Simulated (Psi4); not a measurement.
# B2O2 (diboron dioxide) at CAM-B3LYP/def2-SVPD (sweep point 2)

Aim: the vertical ionisation energy of B2O2 (diboron dioxide) at CAM-B3LYP/def2-SVPD (sweep point 2), from 2 runs. The job is set up through a Python script.

The results are computed with Psi4 1.11.

## (1) Starting point

The species is B2O2 (4 atoms), meant as a singlet with charge 0. As SMILES, `O=BB=O`. The shape is that of a GFN2-xTB optimisation.

Bond lengths: O1–B2 1.188 Å, B2–B3 1.619 Å, B3–O4 1.188 Å. Angles: O1–B2–B3 179.4°, B2–B3–O4 179.6°.

## (2) A single-point energy at CAM-B3LYP/def2-SVPD (sweep point 2)

The input, b2o2.py:

```python
import psi4

psi4.set_memory('1600 MB')
psi4.set_num_threads(1)
psi4.set_output_file('b2o2.out', False)

molecule = psi4.geometry("""
0 1
O     -0.733460     0.451810     1.802120
B     -0.300580     0.189000     0.727450
B      0.295060    -0.182970    -0.731290
O      0.738970    -0.457840    -1.798280
symmetry c1
""")

options = {'puream': True, 'scf_type': 'pk', 'dft_radial_points': 99, 'dft_spherical_points': 590}
psi4.set_options(options)

e, wfn = psi4.energy('cam-b3lyp/def2-SVPD', return_wfn=True)
print('E =', round(e, 9))
```

Command:

```sh
$ python b2o2.py
```

b2o2.out:

```text
Psi4 1.11 release

   => Loading Basis Set <=

    Name: DEF2-SVPD
    Role: ORBITAL
    Keyword: BASIS

         ---------------------------------------------------------
                                   SCF
                              RKS Reference
                        1 Threads,   1525 MiB Core
         ---------------------------------------------------------

  ==> Geometry <==

    Molecular point group: c1
    Full point group: C1

    Geometry (in Angstrom), charge = 0, multiplicity = 1:

       Center              X                  Y                   Z               Mass
    ------------   -----------------  -----------------  -----------------  -----------------
         O           -0.733966598857     0.452366639367     1.801765523189    15.994914619570
         B           -0.301086598857     0.189556639367     0.727095523189    11.009305360000
         B            0.294553401143    -0.182413360633    -0.731644476811    11.009305360000
         O            0.738463401143    -0.457283360633    -1.798634476811    15.994914619570

  Running in c1 symmetry.

  Rotational constants: A =  14995.13963  B =      0.11867  C =      0.11867 [cm^-1]
  Rotational constants: A = 449542976.69950  B =   3557.63815  C =   3557.61229 [MHz]
  Nuclear repulsion =   67.367912062511181

  Charge       = 0
  Multiplicity = 1
  Electrons    = 26
  Nalpha       = 13
  Nbeta        = 13

  ==> Algorithm <==

  SCF Algorithm Type is PK.
  DIIS enabled.
  MOM disabled.
  Fractional occupation disabled.
  Guess Type is SAD.
  Energy threshold   = 1.00e-06
  Density threshold  = 1.00e-06
  Integral threshold = 1.00e-12

  ==> Primary Basis <==

  Basis Set: DEF2-SVPD
    Blend: DEF2-SVPD
    Number of shells: 34
    Number of basis functions: 86
    Number of Cartesian functions: 94
    Spherical Harmonics?: true
    Max angular momentum: 2

  ==> DFT Potential <==

   => LibXC <=

    Version 7.1.2

   => Composite Functional: CAM-B3LYP <=

    CAM-B3LYP Hyb-GGA Exchange-Correlation Functional

    Deriv               =              1
    GGA                 =           TRUE
    Meta                =          FALSE

    Exchange Hybrid     =           TRUE
    MP2 Hybrid          =          FALSE

   => Exchange Functionals <=

    0.3500         Becke 88 [omega = 0.3300]
    0.4600   Short-range recipe for B88 functional - erf [omega = 0.3300]

   => Exact (HF) Exchange <=

    0.4600            HF,LR [omega = 0.3300]
    0.1900               HF

   => Correlation Functionals <=

    0.1900   Vosko, Wilk & Nusair (VWN5)
    0.8100   Lee, Yang & Parr

   => LibXC Density Thresholds  <==

    XC_HYB_GGA_XC_CAM_B3LYP:  1.00E-14

   => Molecular Quadrature <=

    Radial Scheme          =       TREUTLER
    Pruning Scheme         =           NONE
    Nuclear Scheme         =       TREUTLER

    Blocking Scheme        =         OCTREE
    BS radius alpha        =              1
    Pruning alpha          =              1
    Radial Points          =             99
    Spherical Points       =            590
    Total Points           =         227000
    Total Blocks           =           1737
    Max Points             =            256
    Max Functions          =             85
    Weights Tolerance      =       1.00E-15

  ==> Integral Setup <==

  Using in-core PK algorithm.
   Calculation information:
      Number of atoms:                   4
      Number of AO shells:              34
      Number of primitives:             58
      Number of atomic orbitals:        94
      Number of basis functions:        86

      Integral cutoff                 1.00e-12
      Number of threads:                 1

  Performing in-core PK
  Using 20998233 doubles for integral storage.
  We computed 168519 shell quartets total.
  Whereas there are 177310 unique shell quartets.

  Computing range-separated integrals for PK
  We computed 168519 wK shell quartets total.
  Whereas there are 177310 wK unique shell quartets.

  ==> DiskJK: Disk-Based J/K Matrices <==

    J tasked:                  Yes
    K tasked:                  Yes
    wK tasked:                 Yes
    Omega:               3.300E-01
    Memory [MiB]:              644
    Schwarz Cutoff:          1E-12

  Cached 100.0% of DFT collocation blocks in 0.489 [GiB].

  Minimum eigenvalue in the overlap matrix is 4.6709187416E-05.
  Reciprocal condition number of the overlap matrix is 6.9260254635E-06.
    Using symmetric orthogonalization.

  ==> Pre-Iterations <==

  SCF Guess: Superposition of Atomic Densities via on-the-fly atomic UHF (no occupation information).

   -------------------------
    Irrep   Nso     Nmo
   -------------------------
     A         86      86
   -------------------------
    Total      86      86
   -------------------------

  ==> Iterations <==

                        Total Energy        Delta E     RMS |[F,P]|

   @RKS iter SAD:  -198.86130465486508   -1.98861e+02   0.00000e+00
   @RKS iter   1:  -199.69726136971951   -8.35957e-01   1.06698e-02 DIIS/ADIIS
   @RKS iter   2:  -198.79226119728651    9.05000e-01   2.03441e-02 DIIS/ADIIS
   @RKS iter   3:  -200.01361381031390   -1.22135e+00   8.69797e-04 DIIS/ADIIS
   @RKS iter   4:  -200.01614938700217   -2.53558e-03   2.53546e-04 DIIS/ADIIS
   @RKS iter   5:  -200.01633822377062   -1.88837e-04   5.51891e-05 DIIS
   @RKS iter   6:  -200.01634661283276   -8.38906e-06   8.72687e-06 DIIS
   @RKS iter   7:  -200.01634676101983   -1.48187e-07   4.93049e-06 DIIS
   @RKS iter   8:  -200.01634682814824   -6.71284e-08   3.86666e-07 DIIS
  Energy and wave function converged.

  ==> Post-Iterations <==

   Electrons on quadrature grid:
      Ntotal   =   25.9999999206 ; deviation = -7.942e-08

    Orbital Energies [Eh]
    ---------------------

    Doubly Occupied:

       1A    -19.257129     2A    -19.256949     3A     -6.906842
       4A     -6.906426     5A     -1.100763     6A     -1.099938
       7A     -0.613146     8A     -0.531048     9A     -0.521631
      10A     -0.487432    11A     -0.487432    12A     -0.463027
      13A     -0.463027

    Virtual:

      14A     -0.049510    15A     -0.049507    16A      0.017608
      17A      0.043999    18A      0.107589    19A      0.107590
      20A      0.130402    21A      0.134564    22A      0.144912
      23A      0.144912    24A      0.149371    25A      0.149372
      26A      0.176548    27A      0.176755    28A      0.177598
      29A      0.189376    30A      0.238126    31A      0.238126
      32A      0.305459    33A      0.306527    34A      0.306669
      35A      0.317054    36A      0.329483    37A      0.329640
      38A      0.388856    39A      0.470113    40A      0.470120
      41A      0.483583    42A      0.557300    43A      0.557300
      44A      0.572672    45A      0.596205    46A      0.616596
      47A      0.616604    48A      0.639524    49A      0.639524
      50A      0.681641    51A      0.681721    52A      0.733335
      53A      0.785864    54A      0.786049    55A      0.786795
      56A      0.846384    57A      0.966931    58A      1.094315
      59A      1.094315    60A      1.118383    61A      1.171592
      62A      1.171635    63A      1.299464    64A      1.299464
      65A      1.351177    66A      1.351208    67A      1.439977
      68A      1.448716    69A      1.448946    70A      1.541517
      71A      1.627821    72A      1.783882    73A      1.783916
      74A      1.835884    75A      2.151997    76A      2.718375
      77A      2.866959    78A      2.866959    79A      2.902486
      80A      2.902486    81A      3.079135    82A      3.079182
      83A      3.371224    84A      3.371236    85A      3.782026
      86A      3.888634

    Final Occupation by Irrep:
              A
    DOCC [    13 ]
    NA   [    13 ]
    NB   [    13 ]

  @RKS Final Energy:  -200.01634682814824

   => Energetics <=

    Nuclear Repulsion Energy =             67.3679120625111807
    One-Electron Energy =                -405.8660356673370870
    Two-Electron Energy =                 157.0057436031157465
    DFT Exchange-Correlation Energy =     -18.5239668264381052
    Empirical Dispersion Energy =           0.0000000000000000
    VV10 Nonlocal Energy =                  0.0000000000000000
    Total Energy =                       -200.0163468281482437

Computation Completed

Properties will be evaluated at   0.000000,   0.000000,   0.000000 [a0]

Properties computed using the SCF density matrix

 Multipole Moments:

 ------------------------------------------------------------------------------------
     Multipole            Electronic (a.u.)      Nuclear  (a.u.)        Total (a.u.)
 ------------------------------------------------------------------------------------

 L = 1.  Multiply by 2.5417464519 to convert [e a0] to [Debye]
 Dipole X            :         -0.0161254            0.0062520           -0.0098734
 Dipole Y            :          0.0176444           -0.0068359            0.0108086
 Dipole Z            :         -0.0113150            0.0043532           -0.0069619
 Magnitude           :                                                    0.0162104

 ------------------------------------------------------------------------------------

	total time  =          8 seconds =       0.13 minutes
```

On the terminal:

```text
E = -200.016346828
```

It took 10 s on 1 thread of Intel Xeon Platinum 8488C (Sapphire Rapids), shared host; peak memory 0.86 GiB.

(Continued in part 2 of 2.)
